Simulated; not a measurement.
# Hf2As: one candidate structure

Aim: relax Hf2As from this start, beta-cristobalite type (Fd-3m, No. 227), and see where it ends.

Method: DFT r2SCAN, scalar-relativistic, plane waves, PAW.

## 1. The structure to begin with

Symmetry: Fd-3m, No. 227, cubic system. The conventional cell has a = 8.644 Å, b = 8.644 Å, c = 8.644 Å, α = 90.00°, β = 90.00°, γ = 90.00°. Around Hf (site symmetry -3m) lie 2 As at 1.87 Å. As (site symmetry -43m) is surrounded by 4 Hf at 1.87 Å.

Structure file:

```cif
data_structure
_symmetry_space_group_name_H-M 'Fd-3m:1'
_symmetry_Int_Tables_number 227
_cell_length_a 8.6442
_cell_length_b 8.6442
_cell_length_c 8.6442
_cell_angle_alpha 90.000
_cell_angle_beta 90.000
_cell_angle_gamma 90.000
_cell_volume 645.92
loop_
_atom_site_label
_atom_site_type_symbol
_atom_site_symmetry_multiplicity
_atom_site_Wyckoff_symbol
_atom_site_fract_x
_atom_site_fract_y
_atom_site_fract_z
_atom_site_occupancy
Hf1 Hf 16 c 0.12500 0.12500 0.12500 1
As1 As 8 a 0.50000 0.00000 0.50000 1
```

## 2. A first look at the start

Contents of input.yaml:

```yaml
crystal:
  lattice:
    - [0.0, 4.3221139256, 4.3221139256]
    - [4.3221139256, 0.0, 4.3221139256]
    - [4.3221139256, 4.3221139256, 0.0]
  atoms:
    - { symbol: Hf, position: [0.625, 0.625, 0.625] }
    - { symbol: Hf, position: [0.125, 0.625, 0.625] }
    - { symbol: Hf, position: [0.625, 0.625, 0.125] }
    - { symbol: Hf, position: [0.625, 0.125, 0.625] }
    - { symbol: As, position: [0.5, 0.5, 0.5] }
    - { symbol: As, position: [0.75, 0.75, 0.75] }
basis:
  ecutwfc: 500
kpoints:
  mp_grid: { grid: [4, 4, 4] }
hamiltonian:
  xc: r2scan
scf:
  occupations: { method: gaussian, width: 0.1 }
  lower_state_search: "off"
output:
  forces: true
  stress: true
  eigenvalues: true
```

Run with:

```console
$ dft run input.yaml --threads 1 --pin off --max-ram 2560MiB --backend cpu --events-out ev --progress --plain --runs-dir out
```

Standard output, cut to the lines that bear on the results:

```text
Warning: RAYON_NUM_THREADS=1 ignored (pool sized by the plan → 1); use --threads N
[...]
Pseudopotentials: kind: paw
Pseudopotential: Hf, paw, valence charge 26, recommended cutoff 500 eV (meta_gga), Hf.paw
Pseudopotential: As, paw, valence charge 15, recommended cutoff 500 eV (meta_gga), As.paw
Functional definition: r2SCAN
[...]
Crystal: 6 atoms, lattice volume = 161.480 Å³
Basis set: ecut = 500 eV, 4111 PW (Γ), exchange–correlation on 180×180×180 points (64 copies of the dense FFT grid, shifted against one another)
Bands: 81, of which v1, the nominal top of the filled ones, is band 67 counted from 1 (66 counted from 0)
Symmetry: 48 space group operations
Space group: Fd-3m (ITA 227), of the structure as read, at distance tolerance 5.4e-5 Å
k-points: 8 of 64
[...]
SCF iter   1: F=-72606.224975 eV  HF=-72607.895395 eV  |F-HF|=1.67e0  |Δ(HF+E_count)|=         —  Δρ=3.16e-2  dr2=3.35e0  dr2_τ=1.28e0  ethr=1.77e-3  ⟨swp⟩=5.8  Hψ=2762  notcnv=0  defer=10
[...]
SCF iter   9: F=-72608.316307 eV  HF=-72608.316307 eV  |F-HF|=4.69e-9  |Δ(HF+E_count)|=   5.21e-7  Δρ=4.03e-6  dr2=3.82e-8  dr2_τ=2.60e-9  ethr=7.46e-11  ⟨swp⟩=13.8  Hψ=4165  notcnv=0
[...]
SCF converged after 9 iterations
Free energy (F): -72608.316307 eV
[...]
E sigma→0 (E₀):  -72608.298082 eV
Entropy (-TS):   -0.036450 eV (-6.075 meV/atom)
Fermi energy:    12.083623 eV
[...]
--- Forces (eV/Å), atoms counted from 1 ---
  atom   1  Hf     0.00000000    -0.00000000     0.00000000
  atom   2  Hf     0.00000000    -0.00000000     0.00000000
  atom   3  Hf     0.00000000     0.00000000     0.00000000
  atom   4  Hf     0.00000000    -0.00000000    -0.00000000
  atom   5  As    -0.00000000     0.00000000    -0.00000000
  atom   6  As    -0.00000000    -0.00000000    -0.00000000
[...]
--- Stress (GPa, compression-positive) ---
      120.684790       0.000000       0.000000
       -0.000000     120.684790       0.000000
       -0.000000      -0.000000     120.684790
  P = ⅓ Tr σ = 120.6848 GPa (1206.848 kbar)
--- Band table (eV; the first three rows and the last of 8) ---
[...]
```

Wall time 21 s (1 thread of Arm Neoverse V2, shared host); peak memory 0.87 GiB.

The probe gives pressure 120.7 GPa, largest force 0.00 eV/Å, gap on this mesh none (metal). With stress or forces this large, a rough relaxation on a coarse mesh goes ahead of the careful one.

## 3. Coarse relaxation

input.yaml: that of step 2 with these lines changed.

```diff
@@ -25 +25,6 @@
   eigenvalues: true
+relax:
+  adjacent_minimum: "off"
+  f_tol: 0.04
+  max_steps: 70
+  cell: { stress_tol: 0.4 }
```

Run with:

```console
$ dft run input.yaml --threads 1 --pin off --max-ram 2560MiB --backend cpu --events-out ev --progress --plain --runs-dir out
```

Standard output:

```text
Warning: RAYON_NUM_THREADS=1 ignored (pool sized by the plan → 1); use --threads N
Engine: dft, aarch64-unknown-linux-gnu
[... 4 set-up lines as earlier in the session ...]
  parameter k0 = 0.174
  parameter k1 = 0.065
  parameter a1 = 4.9479
  exchange = r2scan_x(k0 = k0, k1 = k1, a1 = a1)
  correlation = r2scan_c
Crystal: 6 atoms, lattice volume = 161.480 Å³
Basis set: ecut = 500 eV, 4111 PW (Γ), exchange–correlation on 180×180×180 points (64 copies of the dense FFT grid, shifted against one another)
Bands: 81, of which v1, the nominal top of the filled ones, is band 67 counted from 1 (66 counted from 0)
[... 2 set-up lines as earlier in the session ...]
k-points: 8 of 64
Non-local potential: Hf, projectors of the file, l = 0: 3, l = 1: 2, l = 2: 2, l = 3: 3
Non-local potential: As, projectors of the file, l = 0: 2, l = 1: 2, l = 2: 3, l = 3: 1
PAW form: soft (Blöchl's): semilocal exchange-correlation on the pseudo side does not see the compensation charge
PAW frozen core: Hf, regenerated for the run's functional (the file was generated under x = pbe(κ = 0.804, μ = 0.2195149727645171), c = pbe(β = 0.06672455060314922))
PAW frozen core: As, regenerated for the run's functional (the file was generated under x = pbe(κ = 0.804, μ = 0.2195149727645171), c = pbe(β = 0.06672455060314922))
PAW one-centre angular grid: Hf, 974 points (default); XC on 160 Gauss nodes
PAW one-centre angular grid: As, 590 points (default); XC on 160 Gauss nodes
Initial density: superposition of atomic densities (neutral atoms: chi_scale 0, normalization atom), corrected by the library's trained network
Initial wavefunctions: pseudopotential atomic-orbital guess
Functional: x = r2scan, c = r2scan; τ floored in thin density (d = 2e-4 eV/Å³)
SCF iter   1: F=-72606.224975 eV  HF=-72607.895395 eV  |F-HF|=1.67e0  |Δ(HF+E_count)|=         —  Δρ=3.16e-2  dr2=3.35e0  dr2_τ=1.28e0  ethr=1.77e-3  ⟨swp⟩=5.8  Hψ=2762  notcnv=0  defer=10
preconditioner: auto → LDOS  [metal: Δε(μ)=0.046 eV  Ē_g=18.366 eV  σ=0.100 eV  W_gap=0.26  n_scr=58 (ndim 8)  ℏωp=30.0 eV  f_vac=0.303  D(μ)=13.88/eV (n_scr^D=168)  β→1.0]
SCF iter   2: F=-72606.835278 eV  HF=-72608.926672 eV  |F-HF|=2.09e0  |Δ(HF+E_count)|=    1.03e0  Δρ=2.58e-2  dr2=9.03e-1  dr2_τ=1.52e-1  ethr=1.77e-3  ⟨swp⟩=3.8  Hψ=1476  notcnv=0  defer=35
SCF iter   3: F=-72608.260366 eV  HF=-72608.316661 eV  |F-HF|=5.63e-2  |Δ(HF+E_count)|=   6.10e-1  Δρ=7.21e-3  dr2=3.89e-2  dr2_τ=1.65e-2  ethr=6.74e-4  ⟨swp⟩=3.0  Hψ=1435  notcnv=0  defer=42
SCF iter   4: F=-72608.310446 eV  HF=-72608.312294 eV  |F-HF|=1.85e-3  |Δ(HF+E_count)|=   4.37e-3  Δρ=2.84e-3  dr2=1.26e-2  dr2_τ=3.53e-4  ethr=2.90e-5  ⟨swp⟩=2.0  Hψ=1237  notcnv=0  defer=42
SCF iter   5: F=-72608.315951 eV  HF=-72608.315835 eV  |F-HF|=1.16e-4  |Δ(HF+E_count)|=   3.54e-3  Δρ=8.79e-4  dr2=1.23e-3  dr2_τ=2.84e-5  ethr=9.42e-6  ⟨swp⟩=2.0  Hψ=1160  notcnv=0  defer=42
SCF iter   6: F=-72608.316401 eV  HF=-72608.316284 eV  |F-HF|=1.17e-4  |Δ(HF+E_count)|=   4.50e-4  Δρ=2.72e-4  dr2=1.69e-4  dr2_τ=2.02e-6  ethr=9.17e-7  ⟨swp⟩=2.0  Hψ=1144  notcnv=0  defer=42
SCF iter   7: F=-72608.316434 eV  HF=-72608.316427 eV  |F-HF|=7.24e-6  |Δ(HF+E_count)|=   1.43e-4  Δρ=7.09e-5  dr2=1.27e-5  dr2_τ=2.06e-7  ethr=1.26e-7  ⟨swp⟩=2.1  Hψ=976  notcnv=0  defer=42
SCF iter   8: F=-72608.316307 eV  HF=-72608.316306 eV  |F-HF|=2.17e-7  |Δ(HF+E_count)|=   1.21e-4  Δρ=1.78e-5  dr2=7.49e-7  dr2_τ=1.47e-8  ethr=9.47e-9  ⟨swp⟩=3.0  Hψ=1366  notcnv=0  defer=42
SCF iter   9: F=-72608.316307 eV  HF=-72608.316307 eV  |F-HF|=7.74e-9  |Δ(HF+E_count)|=   5.03e-7  Δρ=3.84e-6  dr2=3.57e-8  dr2_τ=1.84e-9  ethr=7.46e-11  ⟨swp⟩=14.2  Hψ=4125  notcnv=0
SCF 1 converged in 9 iterations: F = -72608.316307 eV  dr2 = 3.57e-8
relax step   1: F+E_penalty+E_count = -72608.31630688 eV  Δ(F+E_penalty+E_count) = +0.000e0 eV  max|allowed force component| = 3.855e-18 eV/Å  Δτ_max = 0.0000 Å  P = +120.685 GPa  Ω = 161.480 Å³  (9 SCF iters, dr2 threshold 1.00e-7 eV, accepted)
[... from here on, the SCF cycles and remarks between the steps are left out ...]
relax step   2: F+E_penalty+E_count = -72623.20586224 eV  Δ(F+E_penalty+E_count) = -1.489e1 eV  max|allowed force component| = 1.530e-18 eV/Å  Δτ_max = 0.0000 Å  P = +75.996 GPa  Ω = 186.266 Å³  energy of the carried Pulay correction = -8.123e-3 eV  (9 SCF iters, dr2 threshold 6.00e-7 eV, accepted)
relax step   3: F+E_penalty+E_count = -72633.50894998 eV  Δ(F+E_penalty+E_count) = -1.030e1 eV  max|allowed force component| = 4.674e-18 eV/Å  Δτ_max = 0.0000 Å  P = +47.078 GPa  Ω = 213.670 Å³  energy of the carried Pulay correction = -1.587e-2 eV  (9 SCF iters, dr2 threshold 6.00e-7 eV, accepted)
relax step   4: F+E_penalty+E_count = -72640.48833831 eV  Δ(F+E_penalty+E_count) = -6.979e0 eV  max|allowed force component| = 4.144e-18 eV/Å  Δτ_max = 0.0000 Å  P = +27.862 GPa  Ω = 244.213 Å³  energy of the carried Pulay correction = -2.329e-2 eV  (9 SCF iters, dr2 threshold 6.00e-7 eV, accepted)
relax step   5: F+E_penalty+E_count = -72644.84963634 eV  Δ(F+E_penalty+E_count) = -4.361e0 eV  max|allowed force component| = 5.204e-18 eV/Å  Δτ_max = 0.0000 Å  P = +15.160 GPa  Ω = 277.537 Å³  energy of the carried Pulay correction = -3.025e-2 eV  (9 SCF iters, dr2 threshold 6.00e-7 eV, accepted)
relax step   6: F+E_penalty+E_count = -72647.20165258 eV  Δ(F+E_penalty+E_count) = -2.352e0 eV  max|allowed force component| = 2.988e-18 eV/Å  Δτ_max = 0.0000 Å  P = +6.271 GPa  Ω = 313.763 Å³  energy of the carried Pulay correction = -3.676e-2 eV  (9 SCF iters, dr2 threshold 6.00e-7 eV, accepted)
relax step   7: F+E_penalty+E_count = -72647.83206652 eV  Δ(F+E_penalty+E_count) = -6.304e-1 eV  max|allowed force component| = 2.313e-18 eV/Å  Δτ_max = 0.0000 Å  P = -0.797 GPa  Ω = 353.011 Å³  energy of the carried Pulay correction = -4.284e-2 eV  (9 SCF iters, dr2 threshold 6.00e-7 eV, accepted)
relax step   8: F+E_penalty+E_count = -72647.84496365 eV  Δ(F+E_penalty+E_count) = -1.290e-2 eV  max|allowed force component| = 2.650e-18 eV/Å  Δτ_max = 0.0000 Å  P = +0.004 GPa  Ω = 348.105 Å³  energy of the carried Pulay correction = -4.212e-2 eV  (7 SCF iters, dr2 threshold 6.00e-7 eV, accepted)
relax step   9: F+E_penalty+E_count = -72648.48514055 eV  Δ(F+E_penalty+E_count) = -6.402e-1 eV  max|allowed force component| = 3.132e-18 eV/Å  Δτ_max = 0.0000 Å  P = +2.964 GPa  Ω = 348.105 Å³  stress off target by 2.96e0 GPa  SCF on the basis re-selected at this cell (its energy is not comparable with the rows above)  (9 SCF iters)
relax step  10: F+E_penalty+E_count = -72648.72968642 eV  Δ(F+E_penalty+E_count) = -2.445e-1 eV  max|allowed force component| = 1.301e-18 eV/Å  Δτ_max = 0.0000 Å  P = +1.431 GPa  Ω = 366.332 Å³  energy of the carried Pulay correction = -6.292e-4 eV  (9 SCF iters, dr2 threshold 6.00e-7 eV, accepted)
relax step  11: F+E_penalty+E_count = -72648.82736291 eV  Δ(F+E_penalty+E_count) = -9.768e-2 eV  max|allowed force component| = 3.662e-18 eV/Å  Δτ_max = 0.0000 Å  P = +0.306 GPa  Ω = 385.157 Å³  energy of the carried Pulay correction = -1.400e-3 eV  (9 SCF iters, dr2 threshold 6.00e-7 eV, accepted)
relax step  12: F+E_penalty+E_count = -72648.82886463 eV  Δ(F+E_penalty+E_count) = -1.502e-3 eV  max|allowed force component| = 2.217e-18 eV/Å  Δτ_max = 0.0000 Å  P = +0.307 GPa  Ω = 385.157 Å³  stress off target by 3.07e-1 GPa  SCF on the basis re-selected at this cell (its energy is not comparable with the rows above)  (5 SCF iters)
basis re-selected at this cell: Δ(F+E_penalty+E_count) = -1.502e-3 eV, ΔP = +0.001 GPa vs the last step (what re-selecting the basis moved, of the pressure what is left beyond the Pulay correction that the steps carried, after the strain that the cell walked since its last selection, with what the two solves' SCF thresholds leave and, on support functions, any second-order correction that the steps lacked; it is no measure of the basis error at this ecutwfc). This SCF's stress stands 3.07e-1 GPa from its target on what of the cell is left free (relax.cell.stress_tol is 4.00e-1 GPa) and its largest allowed force component is 2.22e-18 eV/Å (relax.f_tol is 4.00e-2 eV/Å): within both
SCF converged after 5 iterations
Free energy (F): -72648.828865 eV
Harris-Foulkes:  -72648.828865 eV  (|F-HF|=8.88e-10)
Internal energy: -72648.723789 eV  (E = F + TS)
E sigma→0 (E₀):  -72648.776327 eV
Entropy (-TS):   -0.105075 eV (-17.513 meV/atom)
Fermi energy:    3.374352 eV
--- Per-component energies (eV) ---
  E_band       = -2444.790474
  E_kinetic    = 1891.531195
  E_local      = -46987.566174  (includes V_loc(G=0)·N_el)
  E_nonlocal   = -6339.086347
  E_hartree    = 22054.323995
  E_xc         = -1268.369198
  E_vxc        = -1324.840814  (∫ρ·V_xc dr)
  E_paw        = -31496.641654  (= ΣΔE_a)
  E_vpaw       = 6138.847638  (= ΣTr[D̂ρ^β])
  E_aug_tail   = -0.000015  (compensation charges beyond the density's cutoff)
  E_vtau       = 67.682807  (kinetic-family band-sum trace: ∫τ·v_τ [+ j·A + Jᵃ·Aᵃ] dr)
  E_ewald      = -10501.286863
  E_core_change = -1.628728  (= ΣΔE_core)
  E_smearing   = -0.105075  (= −TS)
  E_closure    = -0.000000  (closes the sum)
  Σ components = -72648.828865   (vs F -72648.828865, Δ=0.00e0)
--- Forces (eV/Å), atoms counted from 1 ---
  atom   1  Hf     0.00000000     0.00000000     0.00000000
  atom   2  Hf    -0.00000000    -0.00000000     0.00000000
  atom   3  Hf    -0.00000000     0.00000000    -0.00000000
  atom   4  Hf    -0.00000000    -0.00000000    -0.00000000
  atom   5  As    -0.00000000    -0.00000000    -0.00000000
  atom   6  As     0.00000000     0.00000000    -0.00000000
  max |Σ_I F_I| component: 1.16e-18 eV/Å
--- Stress (GPa, compression-positive) ---
        0.306856      -0.000000      -0.000000
       -0.000000       0.306856      -0.000000
       -0.000000      -0.000000       0.306856
  P = ⅓ Tr σ = 0.3069 GPa (3.069 kbar)
--- Band table (eV; the first three rows and the last of 8) ---
  k-point 0: bands = ["-61.7887", "-61.7873", "-61.7873", "-61.7873", "-32.7192", "-32.7192", "-32.7192", "-32.6901", "-32.6901", "-32.6901", "-32.6729", "-32.6729", "-32.6703", "-32.6703", "-29.8789", "-29.8789", "-29.8789", "-29.8765", "-29.8765", "-29.8653", "-29.8653", "-29.8653", "-29.6394", "-29.5149", "-29.5149", "-29.5149", "-10.4207", "-10.4197", "-10.4197", "-10.4197", "-10.4195", "-10.4195", "-10.4195", "-10.4188", "-10.2267", "-10.2267", "-10.2267", "-10.2254", "-10.2254", "-10.2233", "-10.2233", "-10.2233", "-10.1287", "-10.0875", "-10.0875", "-10.0875", "-10.0834", "-10.0834", "-10.0771", "-10.0771", "-10.0771", "-10.0378", "-10.0378", "-10.0378", "-9.2160", "-7.5976", "-1.6488", "-1.6488", "-1.6488", "0.9333", "0.9333", "0.9333", "1.4913", "3.0079", "3.0079", "3.2422", "3.2422", "3.2422", "3.7888", "3.7888", "3.7888", "4.9277", "4.9277", "4.9277", "4.9995", "4.9995", "5.2753", "5.2753", "5.2753", "5.3247", "5.3247"]
[... 3 lines left out ...]
--- Relaxed structure (10 steps of the walk, 10 accepted, 2 SCFs on fresh bases) ---
  F+E_penalty+E_count = -72648.82886463 eV   max|allowed force component| = 2.217e-18 eV/Å   (the final SCF, on the basis selected at the relaxed cell)
  cell:  # Å, volume = 385.1573 Å³
    - [-2.4171174329561813e-33, 5.774788249930991, 5.774788249930991]
    - [5.774788249930991, -4.5500574296409076e-33, 5.774788249930991]
    - [5.774788249930991, 5.774788249930991, -4.944600770594085e-34]
  atoms:
    - { symbol: Hf, position: [0.625, 0.625, 0.625] }
    - { symbol: Hf, position: [0.1250000000000001, 0.625, 0.625] }
    - { symbol: Hf, position: [0.625, 0.625, 0.1250000000000001] }
    - { symbol: Hf, position: [0.625, 0.1250000000000001, 0.625] }
    - { symbol: As, position: [0.5, 0.5, 0.5] }
    - { symbol: As, position: [0.7500000000000001, 0.7500000000000001, 0.7500000000000001] }
```

It took 6.3 min on 1 thread of Arm Neoverse V2, shared host; peak memory 1.6 GiB.

Step by step:

| step | E - E(step 1) (eV/cell) | largest force component (eV/Å) | pressure (GPa) | volume (Å³) |
| --- | --- | --- | --- | --- |
| 1 | 0.0000 | 0.0000 | 120.68 | 161.48 |
| 2 | -14.8896 | 0.0000 | 76.00 | 186.27 |
| 3 | -25.1926 | 0.0000 | 47.08 | 213.67 |
| 4 | -32.1720 | 0.0000 | 27.86 | 244.21 |
| 5 | -36.5333 | 0.0000 | 15.16 | 277.54 |
| 6 | -38.8853 | 0.0000 | 6.27 | 313.76 |
| 7 | -39.5158 | 0.0000 | -0.80 | 353.01 |
| 8 | -39.5287 | 0.0000 | 0.00 | 348.10 |
| 9 | -40.1688 | 0.0000 | 2.96 | 348.10 |
| 10 | -40.4134 | 0.0000 | 1.43 | 366.33 |
| 11 | -40.5111 | 0.0000 | 0.31 | 385.16 |
| 12 | -40.5126 | 0.0000 | 0.31 | 385.16 |

Step 1 is the start. Steps 9, 12 each repeat the geometry before them on a plane-wave basis chosen anew, so the energy can jump there without any move.

Lengths and angles in the start's conventional setting:

|  | before | after | change |
| --- | --- | --- | --- |
| a (Å) | 8.644 | 11.550 | +33.6 % |
| b (Å) | 8.644 | 11.550 | +33.6 % |
| c (Å) | 8.644 | 11.550 | +33.6 % |
| volume (Å³/atom) | 26.91 | 64.19 | +138.5 % |
| shortest distance (Å) | 1.872 | 2.501 | +33.6 % |
| space group (0.01 Å) | Fd-3m | Fd-3m | same |

The run keeps the 48 symmetry operations of the start, so it could not have lowered the symmetry.

[end of part 1 of 2]
